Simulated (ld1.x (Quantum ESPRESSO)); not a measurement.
# An ultrasoft potential for manganese, from input to tests, part 2 of 2

Do these settings give a usable potential? It is generated, then checked for transferability, scattering, ghosts and hardness.

ld1.x (Quantum ESPRESSO) 7.5; PBE, scalar-relativistic. Step numbers count through all parts.

## (3) Testing the new file in other configurations

Mn.test.in

```
 &input
   title='Mn', zed=25., rel=1, dft='PBE', iswitch=2,
   config='[Ar] 3d5 4s2 4p0'
 /
 &test
   file_pseudo='Mn.UPF', nconf=8,
   configts(1)='3d5 4s2 4p0',
   configts(2)='3d5 4s1 4p0',
   configts(3)='3d5 4s0 4p0',
   configts(4)='3d4 4s0 4p0',
   configts(5)='3d3 4s0 4p0',
   configts(6)='3d4 4s2 4p1',
   configts(7)='3d5 4s1.5 4p0',
   configts(8)='3d5.5 4s1.5 4p0'
 /
```

Run with:

```
$ ld1.x < Mn.test.in > Mn.test.out
```

Mn.test.out, the pseudopotential blocks, each with the warnings that came before it:

```text
     ---------------------- Testing the pseudopotential ----------------------

     Mn
     scalar relativistic calculation

     atomic number is 25.00   valence charge is  7.00
     dft =PBE   lsd =0 sic =0 latt =0  beta=0.20 tr2=1.0E-14
     mesh =1187 r(mesh) = 100.09544 xmin = -7.00 dx = 0.01250

     n l     nl             e AE (Ry)        e PS (Ry)    De AE-PS (Ry)
     3 2     3D   1( 5.00)       -0.49765       -0.49766        0.00000
     1 0     4S   1( 2.00)       -0.37535       -0.37535        0.00000
     2 1     4P   1( 0.00)       -0.10072       -0.10072        0.00000

     eps = 1.4E-16  iter =  4

     Etot =   -2316.594182 Ry,   -1158.297091 Ha,  -31518.869530 eV
     Etotps =   -29.476899 Ry,     -14.738450 Ha,    -401.053645 eV

     Ekin =      38.089144 Ry,      19.044572 Ha,     518.229207 eV
     Encl =     -65.683446 Ry,     -32.841723 Ha,    -893.668814 eV
     Ehrt =      28.072857 Ry,      14.036428 Ha,     381.950671 eV
     Ecxc =      -6.208479 Ry,      -3.104240 Ha,     -84.470662 eV
     Epseu=     -23.746974 Ry,     -11.873487 Ha,    -323.094047 eV

     ---------------------- End of pseudopotential test ----------------------

     ---------------------- Testing the pseudopotential ----------------------

     Mn
     scalar relativistic calculation

     atomic number is 25.00   valence charge is  7.00
     dft =PBE   lsd =0 sic =0 latt =0  beta=0.20 tr2=1.0E-14
     mesh =1187 r(mesh) = 100.09544 xmin = -7.00 dx = 0.01250

     n l     nl             e AE (Ry)        e PS (Ry)    De AE-PS (Ry)
     3 2     3D   1( 5.00)       -1.09569       -1.09221       -0.00348
     1 0     4S   1( 1.00)       -0.87298       -0.87235       -0.00063
     2 1     4P   1( 0.00)       -0.52869       -0.52784       -0.00085

     eps = 1.4E-15  iter =  9

     Etot =   -2315.975618 Ry,   -1157.987809 Ha,  -31510.453542 eV
     Etotps =   -28.858350 Ry,     -14.429175 Ha,    -392.637857 eV
     dEtot_ae =       0.618564 Ry
     dEtot_ps =       0.618549 Ry,   Delta E=       0.000015 Ry

     Ekin =      38.539578 Ry,      19.269789 Ha,     524.357672 eV
     Encl =     -61.428374 Ry,     -30.714187 Ha,    -835.775608 eV
     Ehrt =      24.248171 Ry,      12.124085 Ha,     329.913167 eV
     Ecxc =      -5.853219 Ry,      -2.926610 Ha,     -79.637107 eV
     Epseu=     -24.364505 Ry,     -12.182253 Ha,    -331.495981 eV

     ---------------------- End of pseudopotential test ----------------------

     ---------------------- Testing the pseudopotential ----------------------

     Mn
     scalar relativistic calculation

     atomic number is 25.00   valence charge is  7.00
     dft =PBE   lsd =0 sic =0 latt =0  beta=0.20 tr2=1.0E-14
     mesh =1187 r(mesh) = 100.09544 xmin = -7.00 dx = 0.01250

     n l     nl             e AE (Ry)        e PS (Ry)    De AE-PS (Ry)
     3 2     3D   1( 5.00)       -1.78734       -1.76985       -0.01749  !
     1 0     4S   1( 0.00)       -1.42860       -1.41824       -0.01036  !
     2 1     4P   1( 0.00)       -1.02115       -1.01222       -0.00893  !

     eps = 3.1E-15  iter =  7

     Etot =   -2314.829120 Ry,   -1157.414560 Ha,  -31494.854637 eV
     Etotps =   -27.716064 Ry,     -13.858032 Ha,    -377.096255 eV
     dEtot_ae =       1.765062 Ry
     dEtot_ps =       1.760836 Ry,   Delta E=       0.004226 Ry

     Ekin =      39.011377 Ry,      19.505689 Ha,     530.776829 eV
     Encl =     -56.505189 Ry,     -28.252594 Ha,    -768.792261 eV
     Ehrt =      20.484743 Ry,      10.242372 Ha,     278.709131 eV
     Ecxc =      -5.505771 Ry,      -2.752886 Ha,     -74.909832 eV
     Epseu=     -25.201224 Ry,     -12.600612 Ha,    -342.880122 eV

     ---------------------- End of pseudopotential test ----------------------

     ---------------------- Testing the pseudopotential ----------------------

     Mn
     scalar relativistic calculation

     atomic number is 25.00   valence charge is  7.00
     dft =PBE   lsd =0 sic =0 latt =0  beta=0.20 tr2=1.0E-14
     mesh =1187 r(mesh) = 100.09544 xmin = -7.00 dx = 0.01250

     n l     nl             e AE (Ry)        e PS (Ry)    De AE-PS (Ry)
     3 2     3D   1( 4.00)       -3.02839       -3.04358        0.01518  !
     1 0     4S   1( 0.00)       -2.21721       -2.17815       -0.03906  !
     2 1     4P   1( 0.00)       -1.72124       -1.68964       -0.03160  !

     eps = 3.9E-15  iter =  7

     Etot =   -2312.438988 Ry,   -1156.219494 Ha,  -31462.335241 eV
     Etotps =   -25.331061 Ry,     -12.665531 Ha,    -344.646647 eV
     dEtot_ae =       4.155194 Ry
     dEtot_ps =       4.145838 Ry,   Delta E=       0.009356 Ry

     Ekin =      34.612131 Ry,      17.306065 Ha,     470.922027 eV
     Encl =     -47.293368 Ry,     -23.646684 Ha,    -643.459057 eV
     Ehrt =      14.479478 Ry,       7.239739 Ha,     197.003337 eV
     Ecxc =      -4.527157 Ry,      -2.263578 Ha,     -61.595102 eV
     Epseu=     -22.602145 Ry,     -11.301073 Ha,    -307.517852 eV

     ---------------------- End of pseudopotential test ----------------------

     Warning: n=3, l=2 expected 0 nodes, found 1
     ---------------------- Testing the pseudopotential ----------------------

     Mn
     scalar relativistic calculation

     atomic number is 25.00   valence charge is  7.00
     dft =PBE   lsd =0 sic =0 latt =0  beta=0.20 tr2=1.0E-14
     mesh =1187 r(mesh) = 100.09544 xmin = -7.00 dx = 0.01250

     n l     nl             e AE (Ry)        e PS (Ry)    De AE-PS (Ry)
     3 2     3D   1( 3.00)       -4.46327       -4.55985        0.09658  !
     1 0     4S   1( 0.00)       -3.10609       -3.06548       -0.04061  !
     2 1     4P   1( 0.00)       -2.53034       -2.45463       -0.07570  !

     eps = 5.6E-15  iter = 11

     Etot =   -2308.708065 Ry,   -1154.354033 Ha,  -31411.573444 eV
     Etotps =   -21.547946 Ry,     -10.773973 Ha,    -293.174736 eV
     dEtot_ae =       7.886117 Ry
     dEtot_ps =       7.928954 Ry,   Delta E=      -0.042837 Ry

     Ekin =      28.312052 Ry,      14.156026 Ha,     385.205088 eV
     Encl =     -36.725946 Ry,     -18.362973 Ha,    -499.681952 eV
     Ehrt =       8.847044 Ry,       4.423522 Ha,     120.370169 eV
     Ecxc =      -3.376127 Ry,      -1.688063 Ha,     -45.934547 eV
     Epseu=     -18.604969 Ry,      -9.302484 Ha,    -253.133494 eV

     ---------------------- End of pseudopotential test ----------------------

     ---------------------- Testing the pseudopotential ----------------------

     Mn
     scalar relativistic calculation

     atomic number is 25.00   valence charge is  7.00
     dft =PBE   lsd =0 sic =0 latt =0  beta=0.20 tr2=1.0E-14
     mesh =1187 r(mesh) = 100.09544 xmin = -7.00 dx = 0.01250

     n l     nl             e AE (Ry)        e PS (Ry)    De AE-PS (Ry)
     3 2     3D   1( 4.00)       -0.95515       -1.00002        0.04487  !
     1 0     4S   1( 2.00)       -0.52826       -0.52732       -0.00093
     2 1     4P   1( 1.00)       -0.19277       -0.19417        0.00140

     eps = 4.4E-15  iter = 16

     Etot =   -2316.020807 Ry,   -1158.010403 Ha,  -31511.068361 eV
     Etotps =   -28.885758 Ry,     -14.442879 Ha,    -393.010756 eV
     dEtot_ae =       0.573375 Ry
     dEtot_ps =       0.591141 Ry,   Delta E=      -0.017766 Ry

     Ekin =      34.538687 Ry,      17.269344 Ha,     469.922780 eV
     Encl =     -61.929699 Ry,     -30.964850 Ha,    -842.596484 eV
     Ehrt =      25.318219 Ry,      12.659110 Ha,     344.471920 eV
     Ecxc =      -5.702817 Ry,      -2.851409 Ha,     -77.590782 eV
     Epseu=     -21.110148 Ry,     -10.555074 Ha,    -287.218189 eV

     ---------------------- End of pseudopotential test ----------------------

     ---------------------- Testing the pseudopotential ----------------------

     Mn
     scalar relativistic calculation

     atomic number is 25.00   valence charge is  7.00
     dft =PBE   lsd =0 sic =0 latt =0  beta=0.20 tr2=1.0E-14
     mesh =1187 r(mesh) = 100.09544 xmin = -7.00 dx = 0.01250

     n l     nl             e AE (Ry)        e PS (Ry)    De AE-PS (Ry)
     3 2     3D   1( 5.00)       -0.78360       -0.78247       -0.00113
     1 0     4S   1( 1.50)       -0.61587       -0.61591        0.00004
     2 1     4P   1( 0.00)       -0.30421       -0.30406       -0.00015

     eps = 9.6E-15  iter =  8

     Etot =   -2316.347180 Ry,   -1158.173590 Ha,  -31515.508893 eV
     Etotps =   -29.229852 Ry,     -14.614926 Ha,    -397.692392 eV
     dEtot_ae =       0.247002 Ry
     dEtot_ps =       0.247048 Ry,   Delta E=      -0.000045 Ry

     Ekin =      38.306655 Ry,      19.153328 Ha,     521.188596 eV
     Encl =     -63.651904 Ry,     -31.825952 Ha,    -866.028277 eV
     Ehrt =      26.173804 Ry,      13.086902 Ha,     356.112744 eV
     Ecxc =      -6.033779 Ry,      -3.016889 Ha,     -82.093741 eV
     Epseu=     -24.024628 Ry,     -12.012314 Ha,    -326.871714 eV

     ---------------------- End of pseudopotential test ----------------------

     ---------------------- Testing the pseudopotential ----------------------

     Mn
     scalar relativistic calculation

     atomic number is 25.00   valence charge is  7.00
     dft =PBE   lsd =0 sic =0 latt =0  beta=0.20 tr2=1.0E-14
     mesh =1187 r(mesh) = 100.09544 xmin = -7.00 dx = 0.01250

     n l     nl             e AE (Ry)        e PS (Ry)    De AE-PS (Ry)
     3 2     3D   1( 5.50)       -0.35949       -0.35267       -0.00683  !
     1 0     4S   1( 1.50)       -0.33681       -0.33827        0.00146
     2 1     4P   1( 0.00)       -0.08287       -0.08306        0.00019

     eps = 8.6E-16  iter =  9

     Etot =   -2316.629599 Ry,   -1158.314799 Ha,  -31519.351400 eV
     Etotps =   -29.509877 Ry,     -14.754938 Ha,    -401.502325 eV
     dEtot_ae =      -0.035417 Ry
     dEtot_ps =      -0.032977 Ry,   Delta E=      -0.002439 Ry

     Ekin =      39.514281 Ry,      19.757141 Ha,     537.619184 eV
     Encl =     -66.831841 Ry,     -33.415920 Ha,    -909.293519 eV
     Ehrt =      28.947081 Ry,      14.473541 Ha,     393.845104 eV
     Ecxc =      -6.373954 Ry,      -3.186977 Ha,     -86.722063 eV
     Epseu=     -24.765444 Ry,     -12.382722 Ha,    -336.951030 eV

     ---------------------- End of pseudopotential test ----------------------
```

Energies count from the reference configuration 3d5 4s2 4p0; the error is all-electron less pseudo. A star marks tests that logged a warning.

| valence configuration | charge | ΔE all-electron (eV) | error AE − PS (meV) |
| --- | --- | --- | --- |
| 3d5 4s1 4p0 | +1 | 8.416 | +0.2 |
| 3d5 4s0 4p0 | +2 | 24.015 | +57 |
| 3d4 4s0 4p0 | +3 | 56.534 | +127 |
| 3d3 4s0 4p0 * | +4 | 107.296 | -583 |
| 3d4 4s2 4p1 | 0 | 7.801 | -242 |
| 3d5 4s1.5 4p0 | +0.5 | 3.361 | -0.6 |
| 3d5.5 4s1.5 4p0 | 0 | -0.482 | -33 |

## (4) Does it scatter like the atom?

Taken from the files of the generation run. The phase is arctan(r·u′/u) with u = r·R, unwrapped, with energies in Ry. A pole is an energy at which the radial function vanishes at the test radius. The pseudo phase is shifted by a multiple of π to meet the all-electron one at the reference energy. Levels narrower than the energy grid can be missing from the poles. The last column is the largest difference on the grid between −1 and +1 Ry.

| channel | radius (bohr) | reference (Ry) | poles AE | poles PS | window around the reference with phases within 0.05 rad (Ry) | largest difference near zero (rad) |
| --- | --- | --- | --- | --- | --- | --- |
| s | 3.32 | -0.38 | 0.38 | 0.38, 2.93 | below 1.8 | 0.001 |
| p | 3.32 | -0.10 | 1.09 | 1.07 | below 2.9 | 0.003 |
| d | 3.32 | -0.50 | -0.45, 2.38 | -0.45, 2.38 | below 4.1 | 0.000 |

Phases (rad) along the scan:

| E (Ry) | p AE | p PS | d AE | d PS |
| --- | --- | --- | --- | --- |
| -2.00 | 1.336 | 1.336 | 1.362 | 1.362 |
| -1.52 | 1.292 | 1.292 | 1.331 | 1.331 |
| -1.04 | 1.212 | 1.212 | 1.276 | 1.276 |
| -0.56 | 1.011 | 1.010 | 0.633 | 0.633 |
| -0.08 | -0.002 | -0.002 | -1.911 | -1.911 |
| 0.40 | -1.262 | -1.264 | -2.196 | -2.196 |
| 0.88 | -1.516 | -1.518 | -3.329 | -3.329 |
| 1.36 | -1.628 | -1.632 | -4.352 | -4.351 |
| 1.84 | -1.720 | -1.726 | -4.595 | -4.594 |
| 2.32 | -1.848 | -1.860 | -4.702 | -4.702 |
| 2.80 | -2.186 | -2.222 | -4.779 | -4.777 |
| 3.28 | -3.638 | -3.691 | -4.861 | -4.857 |
| 3.76 | -4.367 | -4.371 | -5.002 | -4.987 |
| 4.24 | -4.542 | -4.542 | -5.508 | -5.403 |
| 4.72 | -4.620 | -4.620 | -7.203 | -7.060 |

## (5) Cutoff and ghost test in a Bessel basis

A separate test, outside the generator: the pseudo-atom's Hamiltonian at the reference potential is diagonalised in spherical Bessel functions j_l(qr) that vanish at 20 bohr, with q² up to the cutoff.

All-electron valence levels (Ry): 4s -0.3754, 4p -0.1007, 3d -0.4976. The lowest levels of each channel (Ry) by cutoff; the last column sums, over occupied levels, occupation times the distance from the level at 400 Ry. A positive value at high cutoff is not a bound level.

| cutoff (Ry) | s #1 | p #1 | d #1 | f #1 | Σ f·Δε (mRy) |
| --- | --- | --- | --- | --- | --- |
| 8 | -0.3754 | -0.1007 | 0.0533 | 0.1098 | 2755.1 |
| 21 | -0.3754 | -0.1007 | 0.0489 | 0.1098 | 2733.2 |
| 40 | -0.3754 | -0.1007 | -0.1681 | 0.1098 | 1647.9 |
| 70 | -0.3754 | -0.1007 | -0.4824 | 0.1098 | 76.7 |
| 90 | -0.3754 | -0.1007 | -0.4965 | 0.1098 | 6.0 |
| 110 | -0.3754 | -0.1007 | -0.4968 | 0.1098 | 4.6 |
| 160 | -0.3754 | -0.1007 | -0.4976 | 0.1098 | 0.5 |
| 200 | -0.3754 | -0.1007 | -0.4976 | 0.1098 | 0.3 |
| 400 | -0.3754 | -0.1007 | -0.4977 | 0.1098 | 0.0 |

The sum stays within 10 mRy from 90 Ry and within 1 mRy from 160 Ry. The sum leaves out empty levels, which can need more. Ghost test: no level below the all-electron spectrum of its channel (s, p, d, f tested).

## (6) Summary of results

What follows sums up all 2 parts.

```
                                                quantity                                                   value
               cutoffs for 10 and 1 mRy, occupied levels                                        90 Ry and 160 Ry
                                            bound ghosts                                              none found
                            largest test error (AE − PS)  -583 meV, for 3d3 4s0 4p0 (this test logged a warning)
largest phase difference near zero energy, channels read                                               0.003 rad
         lowest eigenvalue of the overlap (Bessel basis)                                               0.370 (s)
               density cutoff estimated by the generator                                                  409 Ry
```

What this shows: The worst unpolarised test, 3d3 4s0 4p0, is off by 583 meV on 107.3 eV; by total energies transferability rates as poor. That test lies far up in energy; among those under 40 eV, nearer to bonding, the largest error is 242 meV. It counts as hard, with 90 Ry needed at the looser tolerance. The slowest occupied level is 3d: taken alone it needs 100 Ry to come within 1 mRy, against 6 Ry or less for 4s. No bound ghost shows below the valence levels. Near zero energy the phases of the channels with partial waves agree within 0.003 rad.

Run time: the calculation behind this took 1.5 s of wall time on one thread of Arm Neoverse V1. The machine was shared with other jobs, which can slow a run.
